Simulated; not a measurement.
# BLYP/6-31G(d) (spherical functions) run of C6H10 (SMILES C#CC(C)(C)C)

What is the electronic atomisation energy of C6H10 at BLYP/6-31G* (spherical functions)? 

Program for the calculation: unnamed code.

25 further runs of the same task are left out: 2 that didn't finish, 23 set aside as unsound or not needed. Runs told in other sessions of the task aren't counted.

## Step 1: Starting point

C6H10 has 16 atoms, charge 0, and is taken as a singlet. As SMILES, `C#CC(C)(C)C`. Geometry: relaxed at PBE0-D4/def2-TZVP.

Bond lengths: C1–C2 1.201 Å, C2–C3 1.463 Å, C3–C4 1.532 Å, C3–C5 1.532 Å, C3–C6 1.532 Å, C1–H7 1.064 Å, C4–H8 1.093 Å, C4–H9 1.092 Å, C4–H10 1.092 Å, C5–H11 1.092 Å, C5–H12 1.093 Å, C5–H13 1.092 Å, C6–H14 1.092 Å, C6–H15 1.093 Å, C6–H16 1.092 Å. Some angles: C1–C2–C3 180.0°, C2–C3–C4 109.1°, C2–C3–C5 109.2°, C2–C3–C6 109.2°, C4–C3–C5 109.8°, C4–C3–C6 109.8°, C5–C3–C6 109.8°, C2–C1–H7 180.0°, C3–C4–H8 109.8°, C3–C4–H9 110.9°.

## Step 2: A single-point energy at BLYP/6-31G(d) (spherical functions)

Contents of run.yaml:

```yaml
crystal:
  periodic: [false, false, false]
  atoms:
    - symbol: C
      position_ang: [0.396240, 1.604510, -2.037340]
    - symbol: C
      position_ang: [0.214510, 0.869470, -1.104970]
    - symbol: C
      position_ang: [-0.006300, -0.025180, 0.031540]
    - symbol: C
      position_ang: [0.665170, 0.566760, 1.274710]
    - symbol: C
      position_ang: [0.600540, -1.396310, -0.282170]
    - symbol: C
      position_ang: [-1.512090, -0.168100, 0.274130]
    - symbol: H
      position_ang: [0.557260, 2.255720, -2.863270]
    - symbol: H
      position_ang: [0.506810, -0.093780, 2.131360]
    - symbol: H
      position_ang: [0.248720, 1.547370, 1.512350]
    - symbol: H
      position_ang: [1.739640, 0.680710, 1.119720]
    - symbol: H
      position_ang: [0.137440, -1.833360, -1.168750]
    - symbol: H
      position_ang: [0.441530, -2.073540, 0.561230]
    - symbol: H
      position_ang: [1.673960, -1.314840, -0.462780]
    - symbol: H
      position_ang: [-2.009940, -0.584870, -0.603340]
    - symbol: H
      position_ang: [-1.689060, -0.834960, 1.122200]
    - symbol: H
      position_ang: [-1.964410, 0.800390, 0.495360]
basis:
  gaussian: {orbitals: 6-31G_st_-spherical.json}
total_charge: 0
hamiltonian: {xc: {name: BLYP}}
accuracy: high
output: {orbitals: {seedname: orbitals}}
```

The basis set 6-31G* is read from a file made from the Basis Set Exchange's data (not shown).

Run with:

```
$ dft run run.yaml --threads 1 --pin off --max-ram 3480MiB --events-out events.jsonl --progress --plain --runs-dir runs
```

Output:

```text
Warning: RAYON_NUM_THREADS=1 ignored (pool sized by the plan → 1); use --threads N
Functional definition: BLYP
  name "BLYP"
  parameter beta = 0.0042
  parameter a = 0.04918
  parameter b = 0.132
  parameter c = 0.2533
  parameter d = 0.349
  exchange = b88_x(beta = beta)
  correlation = lyp_c(a = a, b = b, c = c, d = d)
2637 factors; integrals over basis functions are off by at most 3.3e-9 eV
mean field evaluation 1: about -6364.8036 eV, gradient 7.5e1 eV
mean field evaluation 2: about -6350.4683 eV, gradient 1.0e2 eV
mean field evaluation 4: about -6379.1961 eV, gradient 1.1e1 eV
mean field evaluation 8: about -6379.4537 eV, gradient 1.6e-1 eV
mean field evaluation 16: about -6379.4537 eV, gradient 3.2e-6 eV
mean field -6379.45374438 eV, -234.4406009568 hartree, gradient 2.9e-8 eV, S^2 0.000000; 0 other end points of the search recorded, 0 dependent functions left out
reference -6379.45380014 eV, -234.4406030062 hartree; 23, 23 occupied and 81, 81 virtual orbitals, 2637 factors
Total energy: -6379.45380014 eV, -234.4406030062 hartree
```

It took 6.3 s on 1 thread of Intel Xeon 6975P-C (Granite Rapids), shared host; peak memory 0.36 GiB.

## Step 3: The C atom

Contents of in.yaml:

```yaml
basis:
  gaussian: {orbitals: 6-31G_st_-spherical.json}
crystal:
  periodic: [false, false, false]
  atoms:
    - {symbol: C, position_ang: [0.000000, 0.000000, 0.000000]}
total_charge: 0
magnetization: {spin_polarized: true, initial_magnetization: 2}
hamiltonian: {xc: {name: BLYP}}
accuracy: high
```

The basis set 6-31G* is read from a file made from the Basis Set Exchange's data (not shown).

Run the same way, it converges to -37.82999 Eh (log not shown).

## Step 4: The H atom

Contents of molecule.yaml:

```yaml
crystal:
  periodic: [false, false, false]
  atoms:
    - {symbol: H, position_ang: [0.000000, 0.000000, 0.000000]}
basis:
  gaussian:
    orbitals: "6-31G*"
magnetization:
  spin_polarized: true
  initial_magnetization: 1
accuracy: high
hamiltonian:
  xc: {name: BLYP}
```

Run with:

```
$ dft run molecule.yaml --threads 1 --pin off --max-ram 3480MiB --events-out events.jsonl --progress --plain --runs-dir runs
```

Output, cut to the lines that bear on the results:

```text
Warning: RAYON_NUM_THREADS=1 ignored (pool sized by the plan → 1); use --threads N
[... 9 set-up lines as earlier in the session ...]
3 factors; integrals over basis functions are off by at most 5.4e-10 eV
mean field evaluation 1: about -13.4819 eV, gradient 3.0e-1 eV
mean field evaluation 2: about -13.4827 eV, gradient 2.5e-2 eV
mean field evaluation 4: about -13.4818 eV, gradient 4.7e-6 eV
mean field evaluation 8: about -13.4818 eV, gradient 4.2e-8 eV
mean field -13.48175429 eV, -0.4954453319 hartree, gradient 4.2e-8 eV, S^2 0.750000; 0 other end points of the search recorded, 0 dependent functions left out
reference -13.48177882 eV, -0.4954462333 hartree; 1, 0 occupied and 1, 2 virtual orbitals, 3 factors
Total energy: -13.48177882 eV, -0.4954462333 hartree
```

Run time: 0.06 s. Hardware: 1 thread of Intel Xeon 6975P-C (Granite Rapids), shared host.

## Step 5: Outcome

Level: BLYP/6-31G* (spherical functions).

| quantity | value |
| --- | --- |
| molecule: total energy | -234.44060 Eh |
| molecule: HOMO energy | -5.80 eV |
| molecule: LUMO energy | 1.12 eV |
| molecule: HOMO–LUMO gap | 6.92 eV |
| C atom: total energy | -37.82999 Eh |
| C atom: ⟨S²⟩ | 2.002 |
| H atom: total energy | -0.49545 Eh |
| H atom: ⟨S²⟩ | 0.750 |
| electronic atomisation energy | 68.197 eV |

In words: Taking the molecule apart into free atoms costs 68.20 eV (1573 kcal/mol), before zero-point energy and without spin-orbit coupling.
